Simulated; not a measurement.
# Al2C: a trial structure relaxed, part 2 of 3

Where does Al2C go from the start given, random cell without symmetry?

DFT PBE, scalar-relativistic, plane waves, PAW. Earlier steps stand in the parts before.

## Step 3: Rough relaxation on the coarse mesh

File input.yaml:

```yaml
crystal:
  lattice:
    - [-1.5713028298, 2.7123351829, 4.8173981237]
    - [1.5713028298, -2.7123351829, 4.8173981237]
    - [1.5713028298, 2.7123351829, -4.8173981237]
  atoms:
    - { symbol: Al, position: [0.0971638013, 0.3644982306, 0.7326655706] }
    - { symbol: Al, position: [0.9028361987, 0.6355017694, 0.2673344294] }
    - { symbol: Al, position: [0.63183266, 0.3644982306, 0.2673344294] }
    - { symbol: Al, position: [0.36816734, 0.6355017694, 0.7326655706] }
    - { symbol: C, position: [0.7885907169, 0.7885907169, 0.0] }
    - { symbol: C, position: [0.2114092831, 0.2114092831, 0.0] }
basis:
  ecutwfc: 420
kpoints:
  mp_grid: { grid: [6, 6, 6] }
hamiltonian:
  xc: pbe
scf:
  occupations: { method: gaussian, width: 0.1 }
  lower_state_search: "off"
output:
  forces: true
  stress: true
  eigenvalues: true
relax:
  adjacent_minimum: "off"
  f_tol: 0.04
  max_steps: 70
  cell: { stress_tol: 0.4 }
```

The run is started by

```bash
> dft run input.yaml --threads 1 --pin off --max-ram 2560MiB --backend cpu --events-out ev --progress --plain --runs-dir out
```

Output:

```text
Warning: RAYON_NUM_THREADS=1 ignored (pool sized by the plan → 1); use --threads N
Engine: dft, x86_64-unknown-linux-gnu
Pseudopotentials: kind: paw
Pseudopotential: Al, paw, valence charge 3, recommended cutoff 420 eV (normal), Al.paw
Pseudopotential: C, paw, valence charge 4, recommended cutoff 420 eV (normal), C.paw
Functional definition: PBE
  parameter kappa = 0.804
  parameter beta = 0.06672455060314922
  exchange = pbe_x(kappa = kappa, mu = beta*pi^2/3)
  correlation = pbe_c(beta = beta)
Crystal: 6 atoms, lattice volume = 82.125 Å³
Basis set: ecut = 420 eV, 1605 PW (Γ), exchange–correlation on 80×80×80 points (8 copies of the dense FFT grid, shifted against one another)
Bands: 16, of which v1, the nominal top of the filled ones, is band 10 counted from 1 (9 counted from 0)
Symmetry: 8 space group operations
Space group: Immm (ITA 71), of the structure as read, at distance tolerance 4.3e-5 Å
k-points: 46 of 216
Non-local potential: Al, projectors of the file, l = 0: 2, l = 1: 2, l = 2: 1
Non-local potential: C, projectors of the file, l = 0: 2, l = 1: 2, l = 2: 1
PAW form: soft (Blöchl's): semilocal exchange-correlation on the pseudo side does not see the compensation charge
PAW one-centre angular grid: Al, 110 points (default); XC on 64 Gauss nodes
PAW one-centre angular grid: C, 110 points (default); XC on 64 Gauss nodes
Initial density: superposition of atomic densities (neutral atoms: chi_scale 0, normalization atom), corrected by the library's trained network
Initial wavefunctions: pseudopotential atomic-orbital guess
Functional: x = pbe(κ = 0.804, μ = 0.2195149727645171), c = pbe(β = 0.06672455060314922)
SCF iter   1: F=—  HF=-2650.918672 eV  |F-HF|=—  |Δ(HF+E_count)|=         —  Δρ=3.28e-3  dr2=1.91e-2  ethr=1.77e-3  ⟨swp⟩=6.4  Hψ=4697  notcnv=0  defer=1
preconditioner: auto → Kerker (q_TF=auto, 2.156 Å⁻¹)  [metal: Δε(μ)=0.087 eV  Ē_g=9.165 eV  σ=0.100 eV  W_gap=0.44  n_scr=10 (ndim 8)  ℏωp=18.3 eV  f_vac=0.000  D(μ)=0.77/eV (n_scr^D=0)]
SCF iter   2: F=—  HF=-2650.916354 eV  |F-HF|=—  |Δ(HF+E_count)|=   2.32e-3  Δρ=1.94e-3  dr2=7.81e-3  ethr=9.55e-5  ⟨swp⟩=1.0  Hψ=1104  notcnv=0  defer=1
SCF iter   3: F=—  HF=-2650.914883 eV  |F-HF|=—  |Δ(HF+E_count)|=   1.47e-3  Δρ=4.02e-4  dr2=2.54e-4  ethr=3.90e-5  ⟨swp⟩=2.7  Hψ=977  notcnv=0  defer=1
SCF iter   4: F=—  HF=-2650.914891 eV  |F-HF|=—  |Δ(HF+E_count)|=   8.45e-6  Δρ=1.65e-4  dr2=3.15e-5  ethr=1.27e-6  ⟨swp⟩=2.4  Hψ=1022  notcnv=0  defer=1
SCF iter   5: F=—  HF=-2650.914873 eV  |F-HF|=—  |Δ(HF+E_count)|=   1.82e-5  Δρ=3.90e-5  dr2=2.42e-6  ethr=1.58e-7  ⟨swp⟩=2.8  Hψ=1166  notcnv=0  defer=1
SCF iter   6: F=—  HF=-2650.914873 eV  |F-HF|=—  |Δ(HF+E_count)|=   2.59e-7  Δρ=1.28e-5  dr2=1.55e-7  ethr=1.21e-8  ⟨swp⟩=2.3  Hψ=1018  notcnv=0  defer=1
SCF iter   7: F=-2650.914873 eV  HF=-2650.914873 eV  |F-HF|=2.25e-9  |Δ(HF+E_count)|=   4.32e-8  Δρ=2.93e-6  dr2=9.71e-9  ethr=5.00e-10  ⟨swp⟩=8.6  Hψ=3328  notcnv=0
SCF 1 converged in 7 iterations: F = -2650.914873 eV  dr2 = 9.71e-9
relax step   1: F+E_penalty+E_count = -2650.91487339 eV  Δ(F+E_penalty+E_count) = +0.000e0 eV  max|allowed force component| = 3.698e-2 eV/Å  Δτ_max = 0.0000 Å  P = -0.291 GPa  Ω = 82.125 Å³  (7 SCF iters, dr2 threshold 1.00e-7 eV, accepted)
Crystal: 6 atoms, lattice volume = 82.060 Å³
Initial density: handed on by an earlier stage of this run
Initial wavefunctions: those handed on with the density
iter 1 solved again at ethr=6.07e-7 eV; its pass at ethr=3.10e-3 eV (dr2=1.21e-4 eV) is discarded
SCF iter   1: F=—  HF=-2650.915347 eV  |F-HF|=—  |Δ(HF+E_count)|=         —  Δρ=2.98e-4  dr2=1.24e-4  ethr=6.07e-7  ⟨swp⟩=2.5  Hψ=4523  notcnv=0
preconditioner: auto → Kerker (q_TF=auto, 2.156 Å⁻¹)  [metal: Δε(μ)=0.077 eV  Ē_g=9.161 eV  σ=0.100 eV  W_gap=0.41  n_scr=10 (ndim 8)  ℏωp=18.3 eV  f_vac=0.000  D(μ)=0.87/eV (n_scr^D=6)]
SCF iter   2: F=—  HF=-2650.915299 eV  |F-HF|=—  |Δ(HF+E_count)|=   4.74e-5  Δρ=1.53e-4  dr2=3.72e-5  ethr=6.07e-7  ⟨swp⟩=1.0  Hψ=736  notcnv=0
SCF iter   3: F=—  HF=-2650.915289 eV  |F-HF|=—  |Δ(HF+E_count)|=   1.07e-5  Δρ=3.67e-5  dr2=2.93e-6  ethr=1.86e-7  ⟨swp⟩=1.6  Hψ=817  notcnv=0
SCF iter   4: F=-2650.915288 eV  HF=-2650.915288 eV  |F-HF|=2.74e-8  |Δ(HF+E_count)|=   6.93e-7  Δρ=1.23e-5  dr2=2.04e-7  ethr=3.00e-9  ⟨swp⟩=5.1  Hψ=3405  notcnv=0
SCF 2 converged in 4 iterations: F = -2650.915288 eV  dr2 = 2.04e-7
relax step   2: F+E_penalty+E_count = -2650.91528797 eV  Δ(F+E_penalty+E_count) = -4.146e-4 eV  max|allowed force component| = 1.342e-2 eV/Å  Δτ_max = 0.0019 Å  P = -0.118 GPa  Ω = 82.060 Å³  energy of the carried Pulay correction = +6.314e-5 eV  (4 SCF iters, dr2 threshold 6.00e-7 eV, accepted)
Initial wavefunctions: pseudopotential atomic-orbital guess (no wavefunctions were taken with the density)
iter 1 solved again at ethr=6.89e-8 eV; its pass at ethr=3.10e-3 eV (dr2=1.38e-5 eV) is discarded
SCF iter   1: F=—  HF=-2650.915262 eV  |F-HF|=—  |Δ(HF+E_count)|=         —  Δρ=1.27e-5  dr2=2.01e-7  ethr=6.89e-8  ⟨swp⟩=3.0  Hψ=6694  notcnv=0
preconditioner: auto → Kerker (q_TF=auto, 2.156 Å⁻¹)  [metal: Δε(μ)=0.075 eV  Ē_g=9.159 eV  σ=0.100 eV  W_gap=0.40  n_scr=10 (ndim 8)  ℏωp=18.3 eV  f_vac=0.000  D(μ)=0.88/eV (n_scr^D=6)]
SCF iter   2: F=—  HF=-2650.915238 eV  |F-HF|=—  |Δ(HF+E_count)|=   2.35e-5  Δρ=8.59e-6  dr2=1.12e-7  ethr=1.01e-9  ⟨swp⟩=2.4  Hψ=1139  notcnv=0
SCF iter   3: F=—  HF=-2650.915238 eV  |F-HF|=—  |Δ(HF+E_count)|=   4.95e-9  Δρ=2.32e-6  dr2=6.89e-9  ethr=5.62e-10  ⟨swp⟩=2.5  Hψ=1026  notcnv=0
SCF iter   4: F=-2650.915238 eV  HF=-2650.915238 eV  |F-HF|=1.27e-11  |Δ(HF+E_count)|=  1.14e-10  Δρ=1.16e-6  dr2=1.10e-9  ethr=1.92e-11  ⟨swp⟩=5.5  Hψ=3086  notcnv=0
SCF 3 converged in 4 iterations: F = -2650.915238 eV  dr2 = 1.10e-9
relax step   3: F+E_penalty+E_count = -2650.91523840 eV  Δ(F+E_penalty+E_count) = +4.957e-5 eV  max|allowed force component| = 1.332e-2 eV/Å  Δτ_max = 0.0000 Å  P = -0.119 GPa  Ω = 82.060 Å³  stress off target by 2.09e-1 GPa  SCF on the basis re-selected at this cell (its energy is not comparable with the rows above)  (4 SCF iters)
basis re-selected at this cell: Δ(F+E_penalty+E_count) = +4.957e-5 eV, ΔP = -0.001 GPa vs the last step (what re-selecting the basis moved, of the pressure what is left beyond the Pulay correction that the steps carried, after the strain that the cell walked since its last selection, with what the two solves' SCF thresholds leave and, on support functions, any second-order correction that the steps lacked; it is no measure of the basis error at this ecutwfc). This SCF's stress stands 2.09e-1 GPa from its target on what of the cell is left free (relax.cell.stress_tol is 4.00e-1 GPa) and its largest allowed force component is 1.33e-2 eV/Å (relax.f_tol is 4.00e-2 eV/Å): within both
SCF converged after 4 iterations
Free energy (F): -2650.915238 eV
Harris-Foulkes:  -2650.915238 eV  (|F-HF|=1.27e-11)
Internal energy: -2650.910818 eV  (E = F + TS)
E sigma→0 (E₀):  -2650.913028 eV
Entropy (-TS):   -0.004421 eV (-0.737 meV/atom)
Fermi energy:    7.491730 eV
--- Per-component energies (eV) ---
  E_band       = 41.858810
  E_kinetic    = 273.181203
  E_local      = -307.801819  (includes V_loc(G=0)·N_el)
  E_nonlocal   = 93.923842
  E_hartree    = 123.483341
  E_xc         = -256.574848
  E_vxc        = -236.986735  (∫ρ·V_xc dr)
  E_paw        = -2067.618526  (= ΣΔE_a)
  E_vpaw       = -27.424178  (= ΣTr[D̂ρ^β])
  E_aug_tail   = 0.000007  (compensation charges beyond the density's cutoff)
  E_ewald      = -509.504018
  E_smearing   = -0.004421  (= −TS)
  E_closure    = -0.000000  (closes the sum)
  Σ components = -2650.915238   (vs F -2650.915238, Δ=0.00e0)
--- Forces (eV/Å), atoms counted from 1 ---
  atom   1  Al     0.00000000     0.00028613    -0.01221172
  atom   2  Al     0.00000000    -0.00028613     0.01221172
  atom   3  Al     0.00000000    -0.00028613    -0.01221172
  atom   4  Al     0.00000000     0.00028613     0.01221172
  atom   5  C      0.00000000     0.00000000    -0.01331994
  atom   6  C      0.00000000    -0.00000000     0.01331994
  max |Σ_I F_I| component: 1.39e-17 eV/Å
--- Stress (GPa, compression-positive) ---
       -0.209144      -0.000000      -0.000000
       -0.000000      -0.090119       0.000000
       -0.000000       0.000000      -0.056765
  P = ⅓ Tr σ = -0.1187 GPa (-1.187 kbar)
--- Band table (eV; the first three rows and the last of 46) ---
  k-point 0: bands = ["-6.2926", "-3.4051", "-0.0409", "1.9179", "2.0111", "3.2777", "3.8624", "5.4985", "6.9304", "7.2147", "10.1924", "10.4031", "12.5018", "12.8706", "13.9045", "14.1533"]
  k-point 1: bands = ["-5.8480", "-3.5102", "0.6730", "2.1287", "2.3183", "2.8367", "4.0171", "4.9067", "5.2898", "6.7499", "9.4596", "11.1999", "12.1393", "12.3272", "13.6173", "13.8950"]
  k-point 2: bands = ["-4.6134", "-3.4864", "1.0022", "1.4803", "2.3162", "2.7244", "4.2830", "4.3391", "4.8502", "6.8791", "8.9745", "10.0348", "10.3028", "11.3483", "12.1886", "13.4378"]
  k-point 45: bands = ["-6.0197", "-3.7087", "-0.4440", "-0.3835", "4.0090", "5.3930", "5.7369", "6.5114", "6.8730", "7.0420", "7.6185", "9.3887", "10.4810", "11.3514", "12.9427", "13.8150"]
--- Relaxed structure (2 steps of the walk, 2 accepted, 1 SCFs on fresh bases) ---
  F+E_penalty+E_count = -2650.91523840 eV   max|allowed force component| = 1.332e-2 eV/Å   (the final SCF, on the basis selected at the relaxed cell)
  cell:  # Å, volume = 82.0604 Å³
    - [-1.5728021393506186, 2.709845408999099, 4.813434258553774]
    - [1.5728021393506186, -2.709845408999099, 4.813434258553774]
    - [1.5728021393506186, 2.709845408999099, -4.813434258553774]
  atoms:
    - { symbol: Al, position: [0.09683378364087109, 0.36451518809763633, 0.7323185955432348] }
    - { symbol: Al, position: [0.9031662163591289, 0.6354848119023637, 0.2676814044567652] }
    - { symbol: Al, position: [0.6321965925544016, 0.36451518809763633, 0.2676814044567652] }
    - { symbol: Al, position: [0.36780340744559836, 0.6354848119023636, 0.7323185955432348] }
    - { symbol: C, position: [0.7884831899501877, 0.7884831899501877, -1.4605225989072324e-19] }
    - { symbol: C, position: [0.2115168100498124, 0.2115168100498124, -2.5734248257987937e-20] }
```

It took 41 s on 1 thread of Intel Xeon at 2.50GHz (Skylake/Cascade Lake), shared host; peak memory 0.41 GiB.

The steps of the relaxation:

| step | energy from step 1 (eV/cell) | largest force component (eV/Å) | pressure (GPa) | volume (Å³) |
| --- | --- | --- | --- | --- |
| 1 | 0.0000 | 0.0370 | -0.29 | 82.13 |
| 2 | -0.0004 | 0.0134 | -0.12 | 82.06 |
| 3 | -0.0004 | 0.0133 | -0.12 | 82.06 |

Step 1 is the start. Step 3 repeats the geometry before it on a plane-wave basis chosen anew for that cell, so its energy need not be comparable with the rows above.

Lengths and angles in the start's conventional setting:

|  | before | after | change |
| --- | --- | --- | --- |
| a (Å) | 3.143 | 3.146 | +0.1 % |
| b (Å) | 5.425 | 5.420 | -0.1 % |
| c (Å) | 9.635 | 9.627 | -0.1 % |
| volume (Å³/atom) | 13.69 | 13.68 | -0.1 % |
| shortest distance (Å) | 2.068 | 2.067 | -0.1 % |
| space group (0.01 Å) | Immm | Immm | same |

Forces and stress were held to the start's 8 operations: a distortion of lower symmetry was not tested.

[end of part 2 of 3]
